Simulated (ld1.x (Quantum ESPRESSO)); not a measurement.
# Copper: generating and testing a PAW potential

Task: generate the file, and judge it by its errors in other configurations, its logarithmic derivatives, its ghosts and its cutoff.

Program: ld1.x (Quantum ESPRESSO) 7.5. Reference atom: PBEsol, scalar-relativistic, spherical and spin-unpolarised. All values are calculated.

## Step 1: The atom and the settings

Typed settings, in words:

```
element                 : copper (Cu, Z = 29)
type                    : PAW
frozen core             : [Ne]
valence charge          : 19
reference configuration : 3s2 3p6 3d10 4s0.5 4p0.5
partial waves           : 3s (bound): rcut 1.05, rcutus 1.25 bohr; 4s (bound): rcut 1.05, rcutus 1.25 bohr; 3p (bound): rcut 1.30, rcutus 1.62 bohr; 4p (bound): rcut 1.30, rcutus 1.62 bohr; 3d (bound): rcut 1.20, rcutus 1.30 bohr; 3d channel at 0.05 Ry: rcut 1.20, rcutus 1.30 bohr
local potential         : all-electron potential smoothed inside 1.40 bohr (lloc = -2)
core correction         : Bessel-smoothed model core inside 0.65 bohr
augmentation charge     : GAUSS, radius 1.05 bohr
```

The nodes and maxima of the atom's own shells, from an earlier all-electron run, set the scale for the radii.

All-electron outer shells of the reference configuration (PBEsol, scalar-relativistic, ld1.x):

```
shell  level (eV)  outermost node (bohr)  outermost maximum (bohr)
   2s    -1062.51                   0.07                      0.20
   2p     -917.49                      –                      0.16
   3s     -115.55                   0.29                      0.61
   3p      -73.15                   0.26                      0.62
   3d       -6.20                      –                      0.60
   4s       -5.41                   0.89                      2.24
   4p       -1.23                   0.97                      3.43
```

## Step 2: Generation

Input file Cu.in:

```
 &input
   title='Cu', zed=29., rel=1, dft='PBESOL', iswitch=3,
   config='[Ar] 3d10 4s0.5 4p0.5',
   nld=3, rlderiv=1.75, eminld=-10.0, emaxld=5.0, deld=0.04
 /
 &inputp
   pseudotype=3, lpaw=.true., tm=.true., lloc=-2, rcloc=1.40,
   nlcc=.true., new_core_ps=.true., rcore=0.65,
   which_augfun='GAUSS', rmatch_augfun=1.05,
   file_pseudopw='Cu.UPF', file_wfcaegen='ae.wfc', file_wfcncgen='nc.wfc', file_beta='beta', file_chi='chi', file_wfcusgen='us.wfc'
 /
6
3S  1  0   2.00   0.00  1.05  1.25  0.0
4S  2  0   0.50   0.00  1.05  1.25  0.0
3P  2  1   6.00   0.00  1.30  1.62  0.0
4P  3  1   0.50   0.00  1.30  1.62  0.0
3D  3  2  10.00   0.00  1.20  1.30  0.0
3D  3  2   0.00   0.05  1.20  1.30  0.0
 &test
   configts(1)='3s2 3p6 3d10 4s0.5 4p0.5'
 /
```

On the command line:

```sh
ld1.x < Cu.in > Cu.out
```

Output in Cu.out (without the banner and most projector matrices):

```text
     Program LD1 v.7.5
     --------------------------- All-electron run ----------------------------

     Cu
     scalar relativistic calculation

     atomic number is 29.00
     dft =PBESOL   lsd =0 sic =0 latt =0  beta=0.20 tr2=1.0E-14
     Exchange-correlation= PBESOL
                           (   1   4  10   8   0   0   0)
     mesh =1199 r(mesh) = 100.25372 a.u. xmin = -7.00 dx = 0.01250
     1 Ry =  13.60569312 eV, c = 137.03599908

     n l     nl                  e(Ry)          e(Ha)          e(eV)
     1 0     1S 1( 2.00)      -650.0306      -325.0153     -8844.1167
     2 0     2S 1( 2.00)       -78.0929       -39.0464     -1062.5080
     2 1     2P 1( 6.00)       -67.4343       -33.7172      -917.4908
     3 0     3S 1( 2.00)        -8.4926        -4.2463      -115.5474
     3 1     3P 1( 6.00)        -5.3765        -2.6883       -73.1514
     3 2     3D 1(10.00)        -0.4556        -0.2278        -6.1983
     4 0     4S 1( 0.50)        -0.3976        -0.1988        -5.4101
     4 1     4P 1( 0.50)        -0.0904        -0.0452        -1.2303

     final scf error:  8.2E-15 reached in  26 iterations

     Etot =   -3306.832871 Ry,   -1653.416436 Ha,  -44991.753252 eV

     Ekin =    3355.666843 Ry,    1677.833421 Ha,   45656.173284 eV
     Encl =   -7963.278983 Ry,   -3981.639492 Ha, -108345.930101 eV
     Eh   =    1433.019771 Ry,     716.509885 Ha,   19497.227238 eV
     Exc  =    -132.240501 Ry,     -66.120250 Ha,   -1799.223673 eV

     normalization and overlap integrals

     s(1S/1S) =  1.000000  <r> =   0.0522  <r2> =    0.0037  r(max) =   0.0341
     s(2S/2S) =  1.000000  <r> =   0.2354  <r2> =    0.0654  r(max) =   0.1960
     s(2P/2P) =  1.000000  <r> =   0.2065  <r2> =    0.0523  r(max) =   0.1585
     s(3S/3S) =  1.000000  <r> =   0.7128  <r2> =    0.5878  r(max) =   0.6112
     s(3P/3P) =  1.000000  <r> =   0.7502  <r2> =    0.6667  r(max) =   0.6189
     s(3D/3D) =  1.000000  <r> =   1.0374  <r2> =    1.5281  r(max) =   0.6036
     s(4S/4S) =  1.000000  <r> =   2.8573  <r2> =    9.6342  r(max) =   2.2428
     s(4P/4P) =  1.000000  <r> =   4.8362  <r2> =   28.9475  r(max) =   3.4305

     ------------------------ End of All-electron run ------------------------

     --------------------- Generating PAW atomic setup --------------------

      Generating local potential from pseudized AE potential:
      Matching radius rcloc =   1.4000
      Enforcing V''(0)=0 (lloc=-2)

      Local pseudo, rcloc= 1.395 Estimated cut-off energy=    16.54 Ry

      Computing core charge for nlcc:

       r > 0.65 : true rho core
      Core charge pseudized with two Bessel functions
      Integrated core pseudo-charge :   0.76
      Wfc-us  3S rcutus= 1.262  Estimated cut-off energy=    34.44 Ry
      Wfc-us  4S rcutus= 1.262  Estimated cut-off energy=    70.81 Ry
      Wfc-us  3P rcutus= 1.620  Estimated cut-off energy=    33.33 Ry
      Wfc-us  4P rcutus= 1.620  Estimated cut-off energy=    63.15 Ry
      Wfc-us  3D rcutus= 1.294  Estimated cut-off energy=    68.97 Ry
      Wfc-us  3D rcutus= 1.294  Estimated cut-off energy=    73.00 Ry

     Required augmentation: GAUSS   radius:    1.050000
     Message from routine us2paw:
     GAUSS augmentation functions are ususally harder than BESSEL; use BESSEL instead unless you have discontinuity in local potential

     Estimated PAW energy = -483.721722 Ryd

     The PAW screened D coefficients
    -5.85556    -0.83687     0.00000     0.00000     0.00000     0.00000
    -0.83687    -0.78828     0.00000     0.00000     0.00000     0.00000
     0.00000     0.00000    -5.57187    -0.65821     0.00000     0.00000
     0.00000     0.00000    -0.65821    -1.17655     0.00000     0.00000
     0.00000     0.00000     0.00000     0.00000    -2.95378    -1.69342
     0.00000     0.00000     0.00000     0.00000    -1.69342    -0.96710

     The PAW descreened D coefficients (US)
    -4.25615    -1.61056     0.00000     0.00000     0.00000     0.00000
    -1.61056    -1.24741     0.00000     0.00000     0.00000     0.00000
     0.00000     0.00000     2.84613    -2.14297     0.00000     0.00000
     0.00000     0.00000    -2.14297    -2.44713     0.00000     0.00000
     0.00000     0.00000     0.00000     0.00000     0.89459     0.65068
     0.00000     0.00000     0.00000     0.00000     0.65068     0.46020

     ------------------- End of pseudopotential generation -------------------

     [... the all-electron block is printed once more ...]


     Computing logarithmic derivative in   1.75764
     Computing logarithmic derivative in   1.75764
     Computing the partial wave expansion
     R is outside the sphere for l=    0 j= 0.00
     R is outside the sphere for l=    0 j= 0.00
     R is outside the sphere for l=    1 j= 0.00
     R is outside the sphere for l=    1 j= 0.00
     R is outside the sphere for l=    2 j= 0.00
     R is outside the sphere for l=    2 j= 0.00

     ---------------------- Testing the pseudopotential ----------------------

     Cu
     scalar relativistic calculation

     atomic number is 29.00   valence charge is 19.00
     dft = SLA  PW   PSX  PSC   lsd =0 sic =0 latt =0  beta=0.20 tr2=1.0E-14
     mesh =1199 r(mesh) = 100.25372 xmin = -7.00 dx = 0.01250

     n l     nl             e AE (Ry)        e PS (Ry)    De AE-PS (Ry)
     1 0     3S   1( 2.00)       -8.49258       -8.49260        0.00002
     2 1     3P   1( 6.00)       -5.37653       -5.37655        0.00002
     3 2     3D   1(10.00)       -0.45557       -0.45559        0.00003
     2 0     4S   1( 0.50)       -0.39764       -0.39765        0.00001
     3 1     4P   1( 0.50)       -0.09043       -0.09044        0.00001

     eps = 9.4E-15  iter = 10

     Etot =   -3306.832871 Ry,   -1653.416436 Ha,  -44991.753252 eV
     Etotps =  -483.721737 Ry,    -241.860868 Ha,   -6581.369509 eV

     Ekin =     438.359105 Ry,     219.179553 Ha,    5964.179465 eV
     Encl =   -1141.484465 Ry,    -570.742232 Ha,  -15530.687332 eV
     Ehrt =     351.644122 Ry,     175.822061 Ha,    4784.362014 eV
     Ecxc =    -132.240500 Ry,     -66.120250 Ha,   -1799.223655 eV
     (Ecc =      -1.470945 Ry,      -0.735473 Ha,     -20.013233 eV)

     ---------------------- End of pseudopotential test ----------------------
```

Wall time 3.9 s (1 thread of AMD EPYC 7R43, shared host). (Generation and the later configuration tests together.)

All-electron and pseudo partial waves u(r) = r·R(r), from the program's wave files:

| r (bohr) | 3d AE | 3d PS |
| --- | --- | --- |
| 0.081 | 0.0643 | 0.0024 |
| 0.162 | 0.2708 | 0.0189 |
| 0.243 | 0.5129 | 0.0601 |
| 0.324 | 0.7158 | 0.1312 |
| 0.405 | 0.8566 | 0.2303 |
| 0.486 | 0.9375 | 0.3493 |
| 0.567 | 0.9704 | 0.4752 |
| 0.648 | 0.9690 | 0.5930 |
| 0.729 | 0.9454 | 0.6894 |
| 0.810 | 0.9084 | 0.7548 |
| 0.891 | 0.8642 | 0.7858 |
| 0.972 | 0.8167 | 0.7850 |
| 1.053 | 0.7685 | 0.7598 |
| 1.134 | 0.7211 | 0.7202 |
| 1.215 | 0.6755 | 0.6757 |
| 1.296 | 0.6322 | 0.6322 |
| 1.377 | 0.5914 | 0.5914 |
| 1.458 | 0.5532 | 0.5532 |
| 1.539 | 0.5174 | 0.5174 |
| 1.620 | 0.4841 | 0.4841 |
| 1.701 | 0.4531 | 0.4531 |
| 1.782 | 0.4243 | 0.4243 |
| 1.863 | 0.3975 | 0.3975 |
| 1.944 | 0.3726 | 0.3726 |
| 2.025 | 0.3494 | 0.3494 |
| 2.106 | 0.3278 | 0.3278 |

## Step 3: Testing the new file in other configurations

Input file Cu.test.in:

```
 &input
   title='Cu', zed=29., rel=1, dft='PBESOL', iswitch=2,
   config='[Ar] 3d10 4s0.5 4p0.5'
 /
 &test
   file_pseudo='Cu.UPF', nconf=8,
   configts(1)='3s2 3p6 3d10 4s0.5 4p0.5',
   configts(2)='3s2 3p6 3d10 4s1 4p0',
   configts(3)='3s2 3p6 3d10 4s0 4p0',
   configts(4)='3s2 3p6 3d9 4s0 4p0',
   configts(5)='3s2 3p6 3d10 4s0 4p1',
   configts(6)='3s2 3p6 3d9 4s1 4p1',
   configts(7)='3s2 3p6 3d8 4s0 4p0',
   configts(8)='3s2 3p5 3d10 4s1 4p0'
 /
```

On the command line:

```sh
ld1.x < Cu.test.in > Cu.test.out
```

Cu.test.out, the pseudopotential blocks, each with the warnings that came before it:

```text
     ---------------------- Testing the pseudopotential ----------------------

     Cu
     scalar relativistic calculation

     atomic number is 29.00   valence charge is 19.00
     dft =SLA  PW   PSX  PSC   lsd =0 sic =0 latt =0  beta=0.20 tr2=1.0E-14
     mesh =1199 r(mesh) = 100.25372 xmin = -7.00 dx = 0.01250

     n l     nl             e AE (Ry)        e PS (Ry)    De AE-PS (Ry)
     1 0     3S   1( 2.00)       -8.49258       -8.49260        0.00002
     2 1     3P   1( 6.00)       -5.37653       -5.37655        0.00002
     3 2     3D   1(10.00)       -0.45557       -0.45559        0.00003
     2 0     4S   1( 0.50)       -0.39764       -0.39765        0.00001
     3 1     4P   1( 0.50)       -0.09043       -0.09044        0.00001

     eps = 2.2E-16  iter = 10

     Etot =   -3306.832871 Ry,   -1653.416436 Ha,  -44991.753252 eV
     Etotps =  -483.721735 Ry,    -241.860868 Ha,   -6581.369488 eV

     Ekin =     438.359108 Ry,     219.179554 Ha,    5964.179497 eV
     Encl =   -1141.484465 Ry,    -570.742233 Ha,  -15530.687337 eV
     Ehrt =     351.644122 Ry,     175.822061 Ha,    4784.362007 eV
     Ecxc =    -132.240500 Ry,     -66.120250 Ha,   -1799.223655 eV
     (Ecc =      -1.470945 Ry,      -0.735473 Ha,     -20.013233 eV)

     ---------------------- End of pseudopotential test ----------------------

     Warning: n=1, l=0 expected 0 nodes, found 1
     ---------------------- Testing the pseudopotential ----------------------

     Cu
     [...]
     n l     nl             e AE (Ry)        e PS (Ry)    De AE-PS (Ry)
     1 0     3S   1( 2.00)       -8.40851       -8.40860        0.00009
     2 1     3P   1( 6.00)       -5.29178       -5.29189        0.00011
     3 2     3D   1(10.00)       -0.37181       -0.37187        0.00005
     2 0     4S   1( 1.00)       -0.33866       -0.33867        0.00001
     3 1     4P   1( 0.00)       -0.04672       -0.04674        0.00002

     eps = 5.7E-15  iter = 10

     Etot =   -3306.982469 Ry,   -1653.491235 Ha,  -44993.788637 eV
     Etotps =  -483.871353 Ry,    -241.935677 Ha,   -6583.405146 eV
     dEtot_ae =      -0.149598 Ry
     dEtot_ps =      -0.149618 Ry,   Delta E=       0.000020 Ry

     [...]
     ---------------------- End of pseudopotential test ----------------------

     Warning: n=2, l=1 expected 0 nodes, found 1
     ---------------------- Testing the pseudopotential ----------------------

     Cu
     [...]
     n l     nl             e AE (Ry)        e PS (Ry)    De AE-PS (Ry)
     1 0     3S   1( 2.00)       -9.03905       -9.03906        0.00001
     2 1     3P   1( 6.00)       -5.92482       -5.92486        0.00004
     3 2     3D   1(10.00)       -1.00265       -1.00267        0.00001
     2 0     4S   1( 0.00)       -0.86543       -0.86548        0.00005
     3 1     4P   1( 0.00)       -0.46986       -0.46985       -0.00000

     eps = 2.8E-15  iter = 13

     Etot =   -3306.386894 Ry,   -1653.193447 Ha,  -44985.685432 eV
     Etotps =  -483.275696 Ry,    -241.637848 Ha,   -6575.300814 eV
     dEtot_ae =       0.445977 Ry
     dEtot_ps =       0.446039 Ry,   Delta E=      -0.000063 Ry

     [...]
     ---------------------- End of pseudopotential test ----------------------
```

5 tests gave no usable energy difference (3s2 3p6 3d9 4s0 4p0; 3s2 3p6 3d10 4s0 4p1; 3s2 3p6 3d9 4s1 4p1; 3s2 3p6 3d8 4s0 4p0; others); the test run stopped with "negative rho".

Energies count from the reference configuration 3s2 3p6 3d10 4s0.5 4p0.5; the error is all-electron less pseudo. A star marks tests that logged a warning.

```tsv
valence configuration	charge	ΔE all-electron (eV)	error AE − PS (meV)
3s2 3p6 3d10 4s1 4p0 *	0	-2.035	+0.3
3s2 3p6 3d10 4s0 4p0 *	+1	6.068	-0.9
```

## Step 4: Does it scatter like the atom?

Taken from the files of the generation run. The phase is arctan(r·u′/u) with u = r·R, unwrapped, with energies in Ry. A pole is an energy at which the radial function vanishes at the test radius. The pseudo phase is shifted by a multiple of π to meet the all-electron one at the reference energy. Levels narrower than the energy grid can be missing from the poles. The last column is the largest difference on the grid between −1 and +1 Ry.

```tsv
channel	radius (bohr)	reference (Ry)	poles AE	poles PS	window around the reference with phases within 0.05 rad (Ry)	largest difference near zero (rad)
s	1.76	-0.40	-8.40	-8.40	the whole range	0.001
p	1.76	-0.09	-5.21	-5.21	the whole range	0.000
d	1.76	-0.46	0.08	0.08	the whole range	0.001
```

Phases (rad) along the scan:

| E (Ry) | s AE | s PS | p AE | p PS |
| --- | --- | --- | --- | --- |
| -10.00 | 1.355 | 1.355 | 1.377 | 1.377 |
| -9.52 | 1.337 | 1.337 | 1.371 | 1.370 |
| -9.04 | 1.292 | 1.292 | 1.363 | 1.363 |
| -8.56 | -0.560 | -0.561 | 1.355 | 1.355 |
| -8.08 | -1.713 | -1.713 | 1.345 | 1.345 |
| -7.60 | -1.756 | -1.756 | 1.332 | 1.332 |
| -7.12 | -1.777 | -1.777 | 1.315 | 1.315 |
| -6.64 | -1.793 | -1.793 | 1.288 | 1.288 |
| -6.16 | -1.807 | -1.807 | 1.232 | 1.231 |
| -5.68 | -1.822 | -1.822 | 0.917 | 0.916 |
| -5.20 | -1.838 | -1.838 | -1.580 | -1.580 |
| -4.72 | -1.855 | -1.855 | -1.731 | -1.731 |
| -4.24 | -1.875 | -1.875 | -1.779 | -1.779 |
| -3.76 | -1.899 | -1.899 | -1.810 | -1.810 |
| -3.28 | -1.928 | -1.928 | -1.836 | -1.836 |
| -2.80 | -1.963 | -1.963 | -1.862 | -1.862 |
| -2.32 | -2.009 | -2.009 | -1.890 | -1.890 |
| -1.84 | -2.068 | -2.068 | -1.923 | -1.923 |
| -1.36 | -2.151 | -2.151 | -1.962 | -1.962 |
| -0.88 | -2.272 | -2.272 | -2.011 | -2.011 |
| -0.40 | -2.459 | -2.459 | -2.077 | -2.077 |
| 0.08 | -2.756 | -2.756 | -2.168 | -2.168 |
| 0.56 | -3.188 | -3.188 | -2.301 | -2.301 |
| 1.04 | -3.649 | -3.649 | -2.507 | -2.507 |
| 1.52 | -3.991 | -3.992 | -2.830 | -2.831 |
| 2.00 | -4.208 | -4.209 | -3.276 | -3.277 |
| 2.48 | -4.348 | -4.348 | -3.715 | -3.716 |
| 2.96 | -4.442 | -4.442 | -4.027 | -4.029 |
| 3.44 | -4.509 | -4.510 | -4.226 | -4.227 |
| 3.92 | -4.560 | -4.561 | -4.355 | -4.356 |
| 4.40 | -4.600 | -4.601 | -4.444 | -4.444 |
| 4.88 | -4.632 | -4.633 | -4.508 | -4.508 |

## Step 5: Plane-wave convergence, by spherical Bessel functions

A separate test, outside the generator: the pseudo-atom's Hamiltonian at the reference potential is diagonalised in spherical Bessel functions j_l(qr) that vanish at 20 bohr, with q² up to the cutoff.

All-electron valence levels (Ry): 3s -8.4926, 4s -0.3976, 3p -5.3765, 4p -0.0904, 3d -0.4556. The lowest levels of each channel (Ry) by cutoff; the last column sums, over occupied levels, occupation times the distance from the level at 400 Ry. A positive value at high cutoff is not a bound level.

```
cutoff (Ry)     s #1     s #2     p #1     p #2     d #1    f #1  Σ f·Δε (mRy)
          8  -7.4058  -0.2595  -4.7131  -0.0444   0.0366  0.0885       11168.3
         12  -8.0571  -0.3013  -5.1575  -0.0513   0.0365  0.0885        7174.0
         21  -8.4303  -0.3410  -5.3551  -0.0576   0.0358  0.0885        5211.8
         30  -8.4826  -0.3593  -5.3751  -0.0635   0.0108  0.0885        4724.7
         45  -8.4917  -0.3870  -5.3762  -0.0859  -0.4041  0.0885         526.3
         55  -8.4920  -0.3958  -5.3764  -0.0896  -0.4506  0.0885          53.3
         80  -8.4925  -0.3974  -5.3765  -0.0903  -0.4547  0.0885           9.5
        100  -8.4926  -0.3976  -5.3765  -0.0903  -0.4554  0.0885           2.5
        140  -8.4926  -0.3977  -5.3765  -0.0904  -0.4555  0.0885           0.8
        180  -8.4926  -0.3977  -5.3765  -0.0904  -0.4556  0.0885           0.3
        400  -8.4926  -0.3977  -5.3765  -0.0904  -0.4556  0.0885           0.0
```

The sum stays within 10 mRy from 80 Ry and within 1 mRy from 140 Ry. The sum leaves out empty levels, which can need more. Ghost test: no level below the all-electron spectrum of its channel (s, p, d, f tested).

## Step 6: Summary of results

| quantity | value |
| --- | --- |
| cutoffs for 10 and 1 mRy, occupied levels | 80 Ry and 140 Ry |
| bound ghosts | none found |
| largest test error (AE − PS) | -0.9 meV, for 3s2 3p6 3d10 4s0 4p0 (one of 2 tests with a warning) (5 tests unsolved) |
| largest phase difference near zero energy, channels read | 0.001 rad |
| lowest eigenvalue of the overlap (Bessel basis) | 0.081 (p) |

The worst unpolarised test, 3s2 3p6 3d10 4s0 4p0, is off by 0.9 meV on 6.1 eV; by total energies transferability rates as very good where solved. The test run broke off, so later configurations gave nothing; the verdict rests on few tests. The potential is hard: the looser tolerance needs 80 Ry. No bound ghost shows below the valence levels. Near zero energy the phases of the channels with partial waves agree within 0.001 rad.
